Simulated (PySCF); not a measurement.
# BeO: basis, grid and Hamiltonian, part 2 of 2

PySCF 2.14.0; each run moves one setting of the base script, with the edits that it forces. Earlier steps stand in the parts before.

## 6. Sbkjc

Edit 4 changes basis set: crenbl → sbkjc. The core potential changes with it: totals don't compare.

Input file input.py:

```python
from pyscf import gto, scf

mol = gto.M(
    atom='Be 0 0 0; O 0 0 1.451',
    basis='sbkjc',
    ecp={'Be': 'sbkjc', 'O': 'sbkjc'},
    charge=0,
    spin=0,
    verbose=4,
)
mf = scf.RHF(mol)
mf.kernel()
mf.mulliken_pop()
mf.dip_moment()
print('orbital energies (hartree):', mf.mo_energy[..., max(0, mol.nelec[1]-3):mol.nelec[0]+3].round(4))
```

The run is started by

```bash
$ python input.py
```

Standard output, cut to the lines that bear on the results:

```text
[lines on the frontier levels of each cycle are left out]
[... 4 set-up lines left out, the same as in an earlier log ...]
[INPUT] num. electrons = 8
[... 8 set-up lines left out, the same as in an earlier log ...]
nuclear repulsion = 4.37637941491385
number of shells = 8
number of NR pGTOs = 32
number of NR cGTOs = 16
basis = sbkjc
ecp = {'Be': 'sbkjc', 'O': 'sbkjc'}
[... 17 set-up lines left out, the same as in an earlier log ...]
init E= -15.5121923517309
cycle= 1 E= -16.3793391842081  delta_E= -0.867  |g|= 0.798  |ddm|= 2.63
cycle= 2 E= -16.3837882624083  delta_E= -0.00445  |g|= 0.896  |ddm|= 1.25
cycle= 3 E= -16.5762971543868  delta_E= -0.193  |g|= 0.099  |ddm|= 0.617
cycle= 4 E= -16.583489669793  delta_E= -0.00719  |g|= 0.0429  |ddm|= 0.166
cycle= 5 E= -16.5884715491486  delta_E= -0.00498  |g|= 0.0259  |ddm|= 0.186
cycle= 6 E= -16.5909209063059  delta_E= -0.00245  |g|= 0.0139  |ddm|= 0.244
cycle= 7 E= -16.590957406504  delta_E= -3.65e-05  |g|= 0.00792  |ddm|= 0.0312
cycle= 8 E= -16.5909841495817  delta_E= -2.67e-05  |g|= 0.000234  |ddm|= 0.0181
cycle= 9 E= -16.5909842712279  delta_E= -1.22e-07  |g|= 0.000171  |ddm|= 0.00194
cycle= 10 E= -16.5909842846336  delta_E= -1.34e-08  |g|= 1.49e-05  |ddm|= 0.00038
cycle= 11 E= -16.590984284699  delta_E= -6.54e-11  |g|= 6.38e-07  |ddm|= 1.72e-05
Extra cycle  E= -16.5909842846996  delta_E= -5.79e-13  |g|= 6.42e-07  |ddm|= 1.83e-06
converged SCF energy = -16.5909842846996
 ** Mulliken pop  **
pop of  0 Be 2s           0.50185
pop of  0 Be 3s          -0.03789
pop of  0 Be 2px          0.32723
pop of  0 Be 2py          0.32723
pop of  0 Be 2pz          0.23502
pop of  0 Be 3px          0.01731
pop of  0 Be 3py          0.01731
pop of  0 Be 3pz          0.01490
pop of  1 O 2s            1.43075
pop of  1 O 3s            0.38713
pop of  1 O 2px           1.12146
pop of  1 O 2py           1.12146
pop of  1 O 2pz           1.14359
pop of  1 O 3px           0.53400
pop of  1 O 3py           0.53400
pop of  1 O 3pz           0.32466
 ** Mulliken atomic charges  **
charge of    0Be =      0.59704
charge of    1O =     -0.59704
Dipole moment(X, Y, Z, Debye): -0.00000, -0.00000, -7.84325
orbital energies (hartree): [-0.4444 -0.3838 -0.3838 -0.074   0.0771  0.0771]
```

Run time: 0.52 s. Hardware: 1 thread, shared host.

Result: E(SCF) = -16.590984 Eh, 11 cycles, μ = 7.84 D.

## 7. Ano-rcc-vdzp (core potential off, X2C on)

Edit 5 changes basis set: crenbl → ano-rcc-vdzp; core potential: on → off; spin-free X2C: off → on. The core potential changes with it: totals don't compare.

Input file input.py:

```python
from pyscf import gto, scf

mol = gto.M(
    atom='Be 0 0 0; O 0 0 1.451',
    basis='ano-rcc-vdzp',
    charge=0,
    spin=0,
    verbose=4,
)
mf = scf.RHF(mol)
mf = mf.sfx2c1e()
mf.kernel()
mf.analyze()
print('orbital energies (hartree):', mf.mo_energy[..., max(0, mol.nelec[1]-3):mol.nelec[0]+3].round(4))
```

The run is started by

```bash
$ python input.py
```

Standard output:

```text
[... 14 set-up lines left out, the same as in an earlier log ...]
number of shells = 6
number of NR pGTOs = 122
number of NR cGTOs = 28
basis = ano-rcc-vdzp
[... 22 set-up lines left out, the same as in an earlier log ...]
init E= -89.3638445075418
  HOMO = -0.47421916308263  LUMO = -0.173860246763388  gap/eV = 8.17318
cycle= 1 E= -89.2820923078185  delta_E= 0.0818  |g|= 0.812  |ddm|= 2.24
  HOMO = -0.185685754283327  LUMO = -0.0769808771579945  gap/eV = 2.95801
cycle= 2 E= -89.0088444854336  delta_E= 0.273  |g|= 1.38  |ddm|= 1.88
  HOMO = -0.399353978083675  LUMO = -0.0777422716671974  gap/eV = 8.75150
cycle= 3 E= -89.4625293166823  delta_E= -0.454  |g|= 0.0605  |ddm|= 1.17
  HOMO = -0.39304531258531  LUMO = -0.0699520064950714  gap/eV = 8.79182
cycle= 4 E= -89.4652752584608  delta_E= -0.00275  |g|= 0.0254  |ddm|= 0.13
  HOMO = -0.387895743634262  LUMO = -0.0678650192902555  gap/eV = 8.70848
cycle= 5 E= -89.4666937436445  delta_E= -0.00142  |g|= 0.0168  |ddm|= 0.108
  HOMO = -0.380335287155734  LUMO = -0.0690855018315282  gap/eV = 8.46954
cycle= 6 E= -89.4676603720783  delta_E= -0.000967  |g|= 0.00456  |ddm|= 0.152
  HOMO = -0.379733868764857  LUMO = -0.0701689797932348  gap/eV = 8.42369
cycle= 7 E= -89.4676936096508  delta_E= -3.32e-05  |g|= 0.00131  |ddm|= 0.0257
  HOMO = -0.379318237393421  LUMO = -0.0701274905661844  gap/eV = 8.41351
cycle= 8 E= -89.467694674173  delta_E= -1.06e-06  |g|= 0.000224  |ddm|= 0.00549
  HOMO = -0.37938183928642  LUMO = -0.0701267110311314  gap/eV = 8.41526
cycle= 9 E= -89.4676947118068  delta_E= -3.76e-08  |g|= 2.81e-05  |ddm|= 0.000951
  HOMO = -0.379381513877842  LUMO = -0.0701219628841936  gap/eV = 8.41538
cycle= 10 E= -89.4676947124087  delta_E= -6.02e-10  |g|= 1.86e-05  |ddm|= 0.000195
  HOMO = -0.379389907185891  LUMO = -0.0701217547371473  gap/eV = 8.41562
Extra cycle  E= -89.4676947124317  delta_E= -2.3e-11  |g|= 2.17e-05  |ddm|= 3.19e-05
converged SCF energy = -89.4676947124317
**** SCF Summaries ****
Total Energy =                         -89.467694712431722
Nuclear Repulsion Energy =              11.670345106436942
One-electron Energy =                 -147.051696443667907
Two-electron Energy =                   45.913656624799252
Two-electron Coulomb Energy =           56.841800403590327
DFT Exchange-Correlation Energy =      -10.928143778791075
HOMO-LUMO gap [eV] =                     8.415615079974962
**** MO energy ****
MO #1   energy= -20.4864894434533  occ= 2
MO #2   energy= -4.77682842235757  occ= 2
MO #3   energy= -1.14210409385588  occ= 2
MO #4   energy= -0.448061642837692 occ= 2
MO #5   energy= -0.379389907201331 occ= 2
MO #6   energy= -0.379389907185891 occ= 2
MO #7   energy= -0.0701217547371473 occ= 0
MO #8   energy= 0.113100095039     occ= 0
MO #9   energy= 0.113100095055148  occ= 0
MO #10  energy= 0.254413223220137  occ= 0
MO #11  energy= 0.388510020118313  occ= 0
MO #12  energy= 0.48136541599935   occ= 0
MO #13  energy= 0.481365416003441  occ= 0
MO #14  energy= 0.514845611422053  occ= 0
MO #15  energy= 0.537454935524659  occ= 0
MO #16  energy= 0.537454935543255  occ= 0
MO #17  energy= 0.647115605463676  occ= 0
MO #18  energy= 0.647115605482961  occ= 0
MO #19  energy= 1.04293537933838   occ= 0
MO #20  energy= 1.04293537936826   occ= 0
MO #21  energy= 1.04693337502504   occ= 0
MO #22  energy= 1.17774916289342   occ= 0
MO #23  energy= 1.99031504563651   occ= 0
MO #24  energy= 2.35821404859363   occ= 0
MO #25  energy= 2.35821404859959   occ= 0
MO #26  energy= 2.71701542378713   occ= 0
MO #27  energy= 2.71701542379264   occ= 0
MO #28  energy= 3.18809152789515   occ= 0
 ** Mulliken pop on meta-lowdin orthogonal AOs  **
 ** Mulliken pop  **
pop of  0 Be 1s           1.99990
pop of  0 Be 2s           0.30891
pop of  0 Be 3s           0.00377
pop of  0 Be 2px          0.14021
pop of  0 Be 2py          0.14021
pop of  0 Be 2pz          0.02331
pop of  0 Be 3px          0.00263
pop of  0 Be 3py          0.00263
pop of  0 Be 3pz          0.00606
pop of  0 Be 3dxy         0.00000
pop of  0 Be 3dyz         0.00202
pop of  0 Be 3dz^2        0.00044
pop of  0 Be 3dxz         0.00202
pop of  0 Be 3dx2-y2      0.00000
pop of  1 O 1s            2.00000
pop of  1 O 2s            1.91122
pop of  1 O 3s            0.00110
pop of  1 O 2px           1.81314
pop of  1 O 2py           1.81314
pop of  1 O 2pz           1.73525
pop of  1 O 3px           0.03308
pop of  1 O 3py           0.03308
pop of  1 O 3pz           0.00457
pop of  1 O 3dxy          0.00000
pop of  1 O 3dyz          0.00892
pop of  1 O 3dz^2         0.00549
pop of  1 O 3dxz          0.00892
pop of  1 O 3dx2-y2       0.00000
 ** Mulliken atomic charges  **
charge of    0Be =      1.36790
charge of    1O =     -1.36790
Dipole moment(X, Y, Z, Debye): -0.00000, -0.00000, -7.99600
orbital energies (hartree): [-0.4481 -0.3794 -0.3794 -0.0701  0.1131  0.1131]
```

Wall time 1.1 s (1 thread, shared host).

This run: E(SCF) = -89.467695 Eh, 10 cycles, μ = 8.00 D.

## 8. Comparison

This closing draws on all 2 parts.

```csv
run,E(SCF) (hartree),from base (eV),cycles,gap (eV),SCF dipole (D),functions
base,-16.629511,0,11,8.31,7.79,32
"jorge-dzp-dkh (core potential off, X2C on)",-89.456131,not comparable,11,8.33,7.74,30
minao (core potential off),-89.199963,not comparable,6,12.28,3.83,7
cc-pcvdz (core potential off),-89.394170,not comparable,11,8.29,7.41,36
sbkjc,-16.590984,not comparable,11,8.43,7.84,16
"ano-rcc-vdzp (core potential off, X2C on)",-89.467695,not comparable,10,8.42,8.00,28
```

Wall time on 1 thread, shared host, start-up included: base 0.58 s; jorge-dzp-dkh (core potential off, X2C on) 0.8 s; minao (core potential off) 0.65 s; cc-pcvdz (core potential off) 0.69 s; sbkjc 0.52 s; ano-rcc-vdzp (core potential off, X2C on) 1.1 s.

In words: Total energies from different bases, Hamiltonians or methods carry different errors, so properties are taken as differences within one set-up.
